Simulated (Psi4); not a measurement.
# AlF3 (SMILES F[Al](F)F) at HSE06/6-311+G(d,p)

What is the energy change on altering one bond length of AlF3 at HSE06/6-311+G**? 

The results are computed with Psi4 1.11.

**1. The system as given**

AlF3 has 4 atoms, charge 0, and is taken as a singlet. As SMILES, `F[Al](F)F`. The coordinates come from a PBE0-D4/def2-TZVP relaxation.

Bond lengths: F1–Al2 1.629 Å, Al2–F3 1.629 Å, Al2–F4 1.629 Å. Angles: F1–Al2–F3 120.0°, F1–Al2–F4 120.0°, F3–Al2–F4 120.0°.

**2. Energy and gradient at HSE06/6-311+G(d,p)**

Contents of alf3.xyz:

```xyz
4
AlF3
F      0.859410    -0.722590     1.180170
Al     0.000000    -0.000010     0.000000
F     -1.440740    -0.612530    -0.450110
F      0.581330     1.335130    -0.730040
```

Contents of run_ase.py:

```python
import numpy as np
from ase.calculators.psi4 import Psi4
from ase.io import read

mol = read('alf3.xyz')
calc = Psi4(atoms=mol, method='hse06', basis='6-311+G**', memory='2200MB', num_threads=1, charge=0, multiplicity=1, label='psi4-calc')
calc.psi4.set_options({'puream': True, 'e_convergence': 1e-09, 'd_convergence': 1e-08, 'scf_type': 'pk', 'dft_radial_points': 99, 'dft_spherical_points': 590})
mol.calc = calc

forces = mol.get_forces()
print(f'energy: {mol.get_potential_energy():.6f} eV')
print('forces / eV A^-1')
print(np.round(forces, 5))
```

Run with:

```sh
$ python run_ase.py
```

psi4-calc.dat, shortened:

```text
[...]
  Running in c1 symmetry.
[...]
  Nuclear repulsion =  159.600526153884999
[...]
  Multiplicity = 1
[...]
  Nalpha       = 20
  Nbeta        = 20
[...]
    Number of basis functions: 96
[...]
   @RKS iter   1:  -541.70025502521491   -6.39223e-01   8.93188e-03 ADIIS/DIIS
[...]
   @RKS iter   9:  -541.91769648274567   -7.58291e-11   9.97026e-09 DIIS
[...]
    Orbital Energies [Eh]
    ---------------------
    Doubly Occupied:
       1A    -56.220493     2A    -24.751689     3A    -24.751688
       4A    -24.751682     5A     -4.246519     6A     -2.780881
       7A     -2.776081     8A     -2.776081     9A     -1.208377
      10A     -1.196072    11A     -1.196071    12A     -0.523361
      13A     -0.481542    14A     -0.481541    15A     -0.459692
      16A     -0.448086    17A     -0.448086    18A     -0.440240
      19A     -0.440240    20A     -0.421563
[...]
  @RKS Final Energy:  -541.91769648274567
   => Energetics <=
    Nuclear Repulsion Energy =            159.6005261538849993
    One-Electron Energy =               -1073.9178389835162761
    Two-Electron Energy =                 410.7967671905340694
    DFT Exchange-Correlation Energy =     -38.3971508436484896
    Empirical Dispersion Energy =           0.0000000000000000
    VV10 Nonlocal Energy =                  0.0000000000000000
    Total Energy =                       -541.9176964827456686
[...]
 Multipole Moments:
 ------------------------------------------------------------------------------------
     Multipole            Electronic (a.u.)      Nuclear  (a.u.)        Total (a.u.)
 ------------------------------------------------------------------------------------
 L = 1.  Multiply by 2.5417464519 to convert [e a0] to [Debye]
 Dipole X            :         -0.0000011           -0.0000000           -0.0000011
 Dipole Y            :         -0.0000402           -0.0000037           -0.0000440
 Dipole Z            :         -0.0000196           -0.0000019           -0.0000215
 Magnitude           :                                                    0.0000489
[...]
  -Total Gradient:
     Atom            X                  Y                   Z
    ------   -----------------  -----------------  -----------------
       1       -0.008047062724     0.006701422707    -0.010995807005
       2        0.000000929321     0.000000058919    -0.000000978406
       3        0.013452156785     0.005737282499     0.004188096536
       4       -0.005390734314    -0.012418932141     0.006802308089
[...]
```

The script printed:

```text
energy: -14746.331632 eV
forces / eV A^-1
[[ 4.1380e-01 -3.4460e-01  5.6543e-01]
 [-5.0000e-05 -0.0000e+00  5.0000e-05]
 [-6.9174e-01 -2.9502e-01 -2.1536e-01]
 [ 2.7720e-01  6.3861e-01 -3.4979e-01]]
```

Wall time 55 s (1 thread of Intel Xeon at 2.50GHz (Skylake/Cascade Lake), shared host); peak memory 0.91 GiB.

**3. The distorted shape**

Contents of job.inp:

```
memory 2200 MB

molecule system {
  0 1
  F
  Al 1 R2
  F 2 R3 1 A3
  F 2 R4 1 A4 3 D4

  R2 = 1.628959
  R3 = 2.4434
  A3 = 120.00107
  R4 = 1.628957
  A4 = 119.99909
  D4 = 179.99853
  symmetry c1
  no_reorient
  no_com
}

set {
  puream true
  e_convergence 1e-09
  d_convergence 1e-08
  scf_type pk
  dft_radial_points 99
  dft_spherical_points 590
}

E, wfn = gradient('hse06/6-311+G**', return_wfn=True)
oeprop(wfn, 'LOWDIN_CHARGES', 'WIBERG_LOWDIN_INDICES', 'DIPOLE', title='HSE06')
```

Run with:

```sh
$ psi4 job.inp job.out -n 1
```

job.out, shortened:

```text
[...]
  Running in c1 symmetry.
[...]
  Nuclear repulsion =  140.694603120571230
[...]
  Multiplicity = 1
[...]
  Nalpha       = 20
  Nbeta        = 20
[...]
    Number of basis functions: 96
[...]
   @RKS iter   1:  -541.53244795067337   -6.97475e-01   9.36634e-03 DIIS/ADIIS
[...]
   @RKS iter  12:  -541.80510924696557   -3.97904e-12   2.32524e-09 DIIS
[...]
  @RKS Final Energy:  -541.80510924696557
   => Energetics <=
    Nuclear Repulsion Energy =            140.6946031205712302
    One-Electron Energy =               -1035.5462145888172927
    Two-Electron Energy =                 391.3183999111810181
    DFT Exchange-Correlation Energy =     -38.2718976899004772
    Empirical Dispersion Energy =           0.0000000000000000
    VV10 Nonlocal Energy =                  0.0000000000000000
    Total Energy =                       -541.8051092469655714
[...]
  -Total Gradient:
     Atom            X                  Y                   Z
    ------   -----------------  -----------------  -----------------
       1        0.000000416080     0.004774007077     0.008869990640
       2       -0.000000813599     0.070392129548    -0.040641754109
       3        0.000000206637    -0.069919531363     0.040370088681
       4        0.000000157740    -0.005296165851    -0.008569706901
[...]
 Multipole Moments:
 ------------------------------------------------------------------------------------
     Multipole            Electronic (a.u.)      Nuclear  (a.u.)        Total (a.u.)
 ------------------------------------------------------------------------------------
 L = 1.  Multiply by 2.5417464519 to convert [e a0] to [Debye]
 Dipole X            :         -0.0000320           -0.0000034           -0.0000354
 Dipole Y            :          1.0003952            0.0657923            1.0661875
 Dipole Z            :         -0.5776184           -0.0379885           -0.6156069
 Magnitude           :                                                    1.2311489
[...]
```

Wall time 59 s (1 thread of Intel Xeon at 2.50GHz (Skylake/Cascade Lake), shared host); peak memory 0.89 GiB.

**4. Summary of results**

Level: HSE06/6-311+G**.

| quantity | value |
| --- | --- |
| first shape: total energy | -541.91770 Eh |
| first shape: dipole moment | 0.00 D |
| first shape: HOMO energy | -11.47 eV |
| first shape: LUMO energy | -2.17 eV |
| first shape: HOMO–LUMO gap | 9.30 eV |
| first shape: largest force on an atom | 0.782 eV/Å |
| distorted shape: total energy | -541.80511 Eh |
| distorted shape: dipole moment | 3.13 D |
| distorted shape: HOMO energy | -9.18 eV |
| distorted shape: LUMO energy | -4.45 eV |
| distorted shape: HOMO–LUMO gap | 4.74 eV |
| distorted shape: largest force on an atom | 4.180 eV/Å |
| energy change with the Al2–F3 bond stretched from 1.629 to 2.443 Å | 3.064 eV |

What this shows: With the Al2–F3 bond stretched from 1.629 to 2.443 Å the energy rises by 3.06 eV (71 kcal/mol). The first shape isn't relaxed at this level, so the change isn't measured from a minimum. The largest force (first shape) is 0.78 eV/Å: the shape isn't a stationary point for this species at this level.
